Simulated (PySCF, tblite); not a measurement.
**C4H5GaN2: geometry, infrared bands and NMR shifts**

Aim: predict the infrared bands and NMR shifts of C4H5GaN2 (`[H]/N=[CH]\[Ga@H-]([C]#C)[N+]#C`).

Computed with tblite 0.8.0 and PySCF 2.14.0, with density-fitted response routines of our own, on a single molecule in the gas phase. Atoms are numbered from 0 throughout.

### 1 Starting geometry

12 atoms, charge 0, multiplicity 1; geometry from: force field or distance geometry start.

Bonds of the start (Å): C0–C1 1.22, C1–Ga2 1.93, Ga2–C3 1.98, C3–N4 1.30, Ga2–N5 1.87, N5–C6 1.16, C0–H7 1.05, Ga2–H8 1.61, C3–H9 1.08, N4–H10 1.02, C6–H11 1.05.

### 2 Relaxing the molecule with GFN2-xTB

The job: settings as JSON, then the geometry in Å.

```
{"job": {"kind": "relax", "xc": "GFN2-xTB", "basis": "xTB"}, "charge": 0, "multiplicity": 1}
C      1.916600    -2.114100     0.725500
C      1.153200    -1.363500     0.135700
Ga    -0.045600    -0.169900    -0.787300
C     -1.883100    -0.366100    -0.062800
N     -2.132400    -0.144100     1.189800
N      0.507900     1.596700    -0.554500
C      0.864700     2.692700    -0.406200
H      2.572700    -2.759300     1.240900
H     -0.057300    -0.525400    -2.359600
H     -2.687100    -0.689400    -0.709800
H     -1.389600     0.156100     1.826300
H      1.181300     3.685500    -0.264000
```

Run with:

```
OMP_NUM_THREADS=1 python probes_run.py task.json out
```

This one command runs all jobs of the session in turn.

Log:

```text
step      E/eV     max force
  0    -488.00901    2.904
  1    -488.01792    4.626
  2    -488.19296    1.958
  3    -488.24176    1.919
  4    -488.29789    0.890
  5    -488.30197    1.901
  6    -488.35018    0.607
  7    -488.36649    0.457
  8    -488.39989    0.526
  9    -488.41295    0.456
 10    -488.42688    0.352
 11    -488.43609    0.276
 12    -488.44273    0.200
 13    -488.44618    0.178
 14    -488.44960    0.248
 15    -488.45334    0.228
 16    -488.45581    0.161
 17    -488.45720    0.127
 18    -488.45854    0.106
 19    -488.46042    0.175
 20    -488.46240    0.170
 21    -488.46371    0.115
 22    -488.46441    0.083
 23    -488.46518    0.107
 24    -488.46650    0.193
 25    -488.46830    0.228
 26    -488.47016    0.180
 27    -488.47168    0.153
 28    -488.47287    0.111
 29    -488.47411    0.157
 30    -488.47575    0.161
 31    -488.47782    0.204
 32    -488.48021    0.195
 33    -488.48247    0.131
 34    -488.48411    0.092
 35    -488.48536    0.119
 36    -488.48696    0.155
 37    -488.48922    0.184
 38    -488.49140    0.234
 39    -488.49258    0.258
 40    -488.49467    0.120
 41    -488.49554    0.076
 42    -488.49626    0.090
 43    -488.49712    0.112
 44    -488.49778    0.080
 45    -488.49822    0.053
 46    -488.49864    0.088
 47    -488.49929    0.116
 48    -488.50045    0.138
 49    -488.50176    0.128
 50    -488.50283    0.087
 51    -488.50364    0.081
 52    -488.50446    0.086
 53    -488.50571    0.119
 54    -488.50722    0.138
 55    -488.50839    0.116
 56    -488.50913    0.071
 57    -488.50965    0.073
 58    -488.50995    0.127
 59    -488.51072    0.117
 60    -488.51159    0.073
 61    -488.51296    0.067
 62    -488.51387    0.095
 63    -488.51457    0.077
 64    -488.51522    0.073
 65    -488.51610    0.172
 66    -488.51707    0.081
 67    -488.51829    0.069
 68    -488.51918    0.062
 69    -488.51938    0.064
 70    -488.51989    0.069
 71    -488.52042    0.070
 72    -488.52115    0.064
 73    -488.52176    0.137
 74    -488.52226    0.082
 75    -488.52277    0.146
 76    -488.52319    0.060
 77    -488.52352    0.032
 78    -488.52363    0.034
 79    -488.52370    0.023
 80    -488.52375    0.019
 81    -488.52384    0.019
 82    -488.52391    0.013
 83    -488.52395    0.013
 84    -488.52397    0.016
 85    -488.52399    0.017
 86    -488.52403    0.018
 87    -488.52408    0.018
 88    -488.52415    0.017
 89    -488.52420    0.015
 90    -488.52424    0.019
 91    -488.52428    0.022
 92    -488.52435    0.032
 93    -488.52447    0.036
 94    -488.52460    0.051
 95    -488.52472    0.044
 96    -488.52481    0.051
 97    -488.52488    0.038
 98    -488.52498    0.028
 99    -488.52513    0.048
100    -488.52525    0.051
101    -488.52532    0.031
102    -488.52538    0.018
103    -488.52544    0.038
104    -488.52552    0.029
105    -488.52563    0.067
106    -488.52580    0.057
107    -488.52598    0.036
108    -488.52604    0.020
109    -488.52606    0.016
110    -488.52607    0.015
111    -488.52610    0.014
112    -488.52615    0.019
113    -488.52623    0.031
114    -488.52633    0.040
115    -488.52643    0.042
116    -488.52652    0.039
117    -488.52659    0.025
118    -488.52664    0.025
119    -488.52668    0.019
120    -488.52670    0.018
121    -488.52672    0.016
122    -488.52673    0.012
123    -488.52674    0.004
```

Along the way: (not every step is listed)

```
step  energy from step 0 (eV)  largest force (eV/Å)
   0                   0.0000                2.9037
   1                  -0.0089                4.6261
   2                  -0.1840                1.9579
   3                  -0.2328                1.9192
   4                  -0.2889                0.8897
   5                  -0.2930                1.9007
   6                  -0.3412                0.6074
   7                  -0.3575                0.4573
   8                  -0.3909                0.5264
  19                  -0.4514                0.1749
  30                  -0.4667                0.1614
  41                  -0.4865                0.0764
  52                  -0.4955                0.0859
  63                  -0.5056                0.0773
  74                  -0.5133                0.0820
  85                  -0.5150                0.0175
  96                  -0.5158                0.0506
 107                  -0.5170                0.0363
 118                  -0.5176                0.0253
 119                  -0.5177                0.0193
 120                  -0.5177                0.0184
 121                  -0.5177                0.0163
 122                  -0.5177                0.0117
 123                  -0.5177                0.0042
```

Close pairs (by a distance rule), those that changed most:

```
  bond  before (Å)  after (Å)  change (Å)
Ga2–N5       1.866      2.057      +0.191
Ga2–C3       1.985      2.051      +0.066
Ga2–H8       1.612      1.552      -0.060
 C3–N4       1.296      1.261      -0.035
C1–Ga2       1.927      1.959      +0.032
 N5–C6       1.162      1.145      -0.017
 C3–H9       1.081      1.098      +0.016
 C0–C1       1.222      1.209      -0.013
```

The final coordinates are the input of the step that follows.

### 3 Vibrational analysis with GFN2-xTB

The job: settings as JSON, then the geometry in Å.

```
{"job": {"kind": "ir", "xc": "GFN2-xTB", "basis": "xTB"}, "charge": 0, "multiplicity": 1}
C      1.991923    -1.875946     0.880995
C      1.232088    -1.279377     0.153509
Ga    -0.146677    -0.469236    -0.978628
C     -1.910955    -0.076684    -0.008548
N     -2.131997    -0.302479     1.212300
N      0.579774     1.454283    -0.911541
C      0.837513     2.481215    -0.474368
H      2.677690    -2.380595     1.505456
H     -0.071005    -0.627878    -2.520608
H     -2.769462     0.353774    -0.540050
H     -1.342166    -0.712861     1.723493
H      1.054472     3.435098    -0.068037
```

Log:

```text
mode    cm-1     km/mol
  1      33.5      5.15
  2      37.5      8.36
  3      52.9      0.95
  4      89.4      5.43
  5     106.2     11.06
  6     147.3      3.22
  7     162.1     21.63
  8     199.4     11.46
  9     212.4     21.62
 10     287.4     21.81
 11     423.1     49.03
 12     449.6     63.12
 13     468.9      1.66
 14     529.0    139.01
 15     561.0    141.96
 16     660.3     89.79
 17     677.6     50.26
 18     678.9     34.16
 19     730.1     24.20
 20    1097.9     37.64
 21    1136.3     96.76
 22    1328.3    265.56
 23    1649.5    412.41
 24    1697.9    264.78
 25    2131.7     29.57
 26    2175.2    265.01
 27    2852.8     90.54
 28    3189.5     26.50
 29    3269.2    203.17
 30    3310.8      5.40
```

The strongest bands and the atoms that carry them (share of the mass-weighted mode):

```
cm⁻¹  km/mol                                atoms
 529   139.0                     H8 53 %, C3 18 %
 561   142.0                     H8 53 %, C3 19 %
1136    96.8                    H10 48 %, H9 43 %
1328   265.6  H9 43 %, H10 34 %, C3 12 %, N4 11 %
1650   412.4            C3 46 %, N4 37 %, H8 15 %
1698   264.8                              H8 83 %
2175   265.0           N5 47 %, C6 42 %, H11 11 %
3269   203.2                    H11 85 %, C6 14 %
```

### 4 NMR shieldings: PBE0/pcSseg-1

The job, as its differences from that of step 3:

```diff
@@ -1,2 +1,2 @@
-{"job": {"kind": "ir", "xc": "GFN2-xTB", "basis": "xTB"}, "charge": 0, "multiplicity": 1}
+{"job": {"kind": "nmr", "xc": "PBE0", "basis": "pcSseg-1"}, "charge": 0, "multiplicity": 1}
 C      1.991923    -1.875946     0.880995
```

Method: GIAO PBE0/pcSseg-1 NMR shielding, non-relativistic, gas phase.

Log:

```text
coarse grid: 50736 points
cycle   1  E = -2188.7160553333  dE =  1.709e-01  |g| = 1.075e+00  |ddm| = 3.464e+00
cycle   2  E = -2188.5501728987  dE =  1.659e-01  |g| = 1.427e+00  |ddm| = 1.641e+00
cycle   3  E = -2188.8321278458  dE = -2.820e-01  |g| = 3.323e-01  |ddm| = 1.036e+00
cycle   4  E = -2188.8531865508  dE = -2.106e-02  |g| = 1.117e-01  |ddm| = 2.149e-01
cycle   5  E = -2188.8551512681  dE = -1.965e-03  |g| = 4.244e-02  |ddm| = 8.681e-02
cycle   6  E = -2188.8555567862  dE = -4.055e-04  |g| = 7.857e-03  |ddm| = 2.888e-02
cycle   7  E = -2188.8555677098  dE = -1.092e-05  |g| = 2.423e-03  |ddm| = 7.271e-03
cycle   8  E = -2188.8555689780  dE = -1.268e-06  |g| = 1.152e-03  |ddm| = 2.518e-03
final grid: 106968 points
cycle   9  E = -2188.8555871378  dE =  1.245e-06  |g| = 2.532e-03  |ddm| = 2.963e-03
cycle  10  E = -2188.8555804542  dE =  6.684e-06  |g| = 5.721e-03  |ddm| = 5.174e-03
cycle  11  E = -2188.8555887490  dE = -8.295e-06  |g| = 2.553e-04  |ddm| = 3.606e-03
cycle  12  E = -2188.8555887625  dE = -1.346e-08  |g| = 5.055e-05  |ddm| = 1.618e-04
cycle  13  E = -2188.8555887631  dE = -5.944e-10  |g| = 9.292e-06  |ddm| = 4.010e-05
converged SCF energy = -2188.8555887631

GIAO shielding tensors (ppm)
atom      isotropic    diamagn.    paramagn.     s11        s22        s33       span
  0 C       82.993     260.784    -177.790     -9.302     -1.385    259.667    268.969
  1 C       91.280     265.221    -173.941    -11.424     -3.459    288.723    300.147
  2 Ga    1584.838    2636.280   -1051.442   1439.734   1574.034   1740.745    301.011
  3 C      -15.997     257.289    -273.286   -152.747    -20.999    125.755    278.502
  4 N     -188.349     325.362    -513.711   -655.604   -137.835    228.391    883.995
  5 N        6.915     334.803    -327.888   -165.936   -164.451    351.132    517.068
  6 C       64.394     262.361    -197.966    -30.581    -26.243    250.007    280.588
  7 H       29.988      33.475      -3.487     24.450     24.789     40.723     16.273
  8 H       27.470      26.786       0.684     21.461     22.607     38.342     16.882
  9 H       21.894      28.841      -6.947     16.746     21.697     27.239     10.493
 10 H       18.065      35.960     -17.895      3.263     23.489     27.442     24.180
 11 H       27.979      29.447      -1.469     23.227     23.349     37.360     14.133
```

Run time: 56 s. Hardware: 1 thread of Arm Neoverse N1, shared host; peak memory 0.72 GiB.

Shifts follow as δ = σ(reference) − σ, with reference shieldings (ppm) from runs at the same level and on the same kind of geometry: 1H TMS 31.72, 13C TMS 186.9, 15N NH3 267.7. The references are single molecules in the gas phase, so shifts against H2O, NH3, PH3, H3PO4 or CFCl3 are not on the usual liquid scales and can be off by tens of ppm.

```
atoms                           environment  σ (ppm)  δ (ppm)
   C3             carbon bonded to Ga, N, H    -16.0    202.9
   C6                 carbon bonded to N, H     64.4    122.5
   C0                 carbon bonded to C, H     83.0    103.9
   C1                carbon bonded to C, Ga     91.3     95.6
  H10    hydrogen on a nitrogen bonded to C    18.06    13.65
   H9  hydrogen on a carbon bonded to Ga, N    21.89     9.82
   H8     hydrogen on a Ga bonded to 2 C, N    27.47     4.25
  H11      hydrogen on a carbon bonded to N    27.98     3.74
   H7      hydrogen on a carbon bonded to C    29.99     1.73
  Ga2                Ga bonded to 2 C, N, H     1585        –
   N4               nitrogen bonded to C, H   -188.3    456.1
   N5              nitrogen bonded to C, Ga      6.9    260.8
```

The run also stored atomic charges by several schemes (e):

```
atoms  Mulliken    IAO  Hirshfeld  ESP fit
   C0     -0.27  -0.23      -0.13    -0.49
   C1     -0.24  -0.31      -0.22    -0.10
  Ga2      0.90   0.51       0.34     0.42
   C3     -0.33  -0.22      -0.09     0.16
   N4     -0.33  -0.40      -0.24    -0.66
   N5     -0.36  -0.09      -0.06    -0.17
   C6      0.24   0.09       0.17     0.09
```

Mayer bond orders: C0–C1 2.66, C1–Ga2 0.71, Ga2–C3 0.72, C3–N4 1.96, Ga2–N5 0.22, N5–C6 2.81.

The fields below are evaluated on a grid from the run's orbitals.

Frontier orbitals at PBE0/pcSseg-1, with the share of their density that lies nearest to each atom:

```
orbital  energy (eV)                     lies on
   HOMO        -6.06  N4 44 %; C3 17 %; Ga2 11 %
   LUMO        -1.57  C6 39 %; N5 34 %; H11 14 %
```

ELF in a plane through or near 4 of the atoms.

Values, 10 rows by 14 columns:
```
0.00 0.00 0.00 0.00 0.00 0.00 0.00 0.00 0.00 0.00 0.00 0.00 0.00 0.00
0.00 0.00 0.00 0.00 0.00 0.00 0.00 0.00 0.01 0.00 0.00 0.00 0.00 0.00
0.00 0.00 0.00 0.00 0.00 0.00 0.00 0.21 0.47 0.28 0.03 0.00 0.00 0.00
0.00 0.00 0.01 0.15 0.43 0.30 0.01 0.68 0.79 0.67 0.16 0.00 0.00 0.00
0.00 0.00 0.54 0.75 0.75 0.56 0.62 0.52 0.84 0.35 0.03 0.00 0.00 0.00
0.00 0.00 0.15 0.60 0.84 0.42 0.52 0.14 0.35 0.02 0.00 0.00 0.00 0.00
0.00 0.00 0.00 0.18 0.36 0.20 0.07 0.81 0.17 0.97 0.79 0.00 0.00 0.00
0.00 0.00 0.00 0.00 0.00 0.00 0.05 0.59 0.44 0.97 0.71 0.00 0.00 0.00
0.00 0.00 0.00 0.00 0.00 0.00 0.00 0.17 0.04 0.01 0.00 0.00 0.00 0.00
0.00 0.00 0.00 0.00 0.00 0.00 0.00 0.00 0.00 0.00 0.00 0.00 0.00 0.00
```
The map spans 12.8 Å across and 10.7 Å up, centred on the molecule. Atoms in the plane (x, y in Å): C1 (-1.7, 0.3), C3 (1.1, -1.6), N5 (1.0, 1.5), H9 (2.1, -1.9).

log10 of the density (e/Å³) in the same plane.

Ten even steps from '0' (-4.0) to '9' (1.4):
```
0000000000000000000000000000
0000000000000000000000000000
0000000000000011221100000000
0000000000000133333220000000
0000000011001244554321000000
0000012233223456665432000000
0001233444444467876532000000
0012345666555578976432000000
0013456777776567765421000000
0013457788976666554320000000
0012456777776776654321000000
0001334556665667765432000000
0000123444444577876542000000
0000012223334567777643100000
0000000001123456666542000000
0000000000012344444321000000
0000000000001233332210000000
0000000000000011110000000000
0000000000000000000000000000
0000000000000000000000000000
```
The map spans 12.8 Å across and 10.7 Å up, centred on the molecule. Atoms in the plane (x, y in Å): C1 (-1.7, 0.3), C3 (1.1, -1.6), N5 (1.0, 1.5), H9 (2.1, -1.9).

On the surface of density 0.002 e/bohr³ the electrostatic potential runs from -2.06 V near N4 to 3.34 V near H11.

### 5 Outcome

| quantity | value |
| --- | --- |
| strongest single infrared mode (GFN2-xTB) | 1650 cm⁻¹, 412 km/mol |
| zero-point energy (GFN2-xTB) | 43.4 kcal/mol |
| 13C shifts against TMS (PBE0/pcSseg-1) | 202.9, 122.5, 103.9, 95.6 ppm |
| 1H shifts against TMS (PBE0/pcSseg-1) | 13.65, 9.82, 4.25, 3.74, 1.73 ppm |
| 15N shifts against NH3 (PBE0/pcSseg-1) | 456.1, 260.8 ppm |
| shieldings of Ga (PBE0/pcSseg-1) | Ga2 1584.8 ppm |
| surface potential, least and greatest | -2.06 V and 3.34 V |

What this shows: Relaxing lowered the energy by 0.518 eV in 123 steps; the close pair that moved most is Ga2–N5, from 1.866 to 2.057 Å. All 30 modes are real, so the xTB geometry is a minimum. The strongest single mode, at 1650 cm⁻¹, moves mainly C3 and N4. Unscaled tight-binding wavenumbers are off by several per cent, some by more. Its intensities can rank the bands wrongly. At PBE0/pcSseg-1: The largest span, 884 ppm, is at N4, where the paramagnetic term is -514 ppm. By nearest atom (PBE0/pcSseg-1), the HOMO sits on N4 44 %; C3 17 % and the LUMO on C6 39 %; N5 34 %. Spin-orbit coupling is left out, which matters for shieldings and couplings at and beside the heavy atoms.
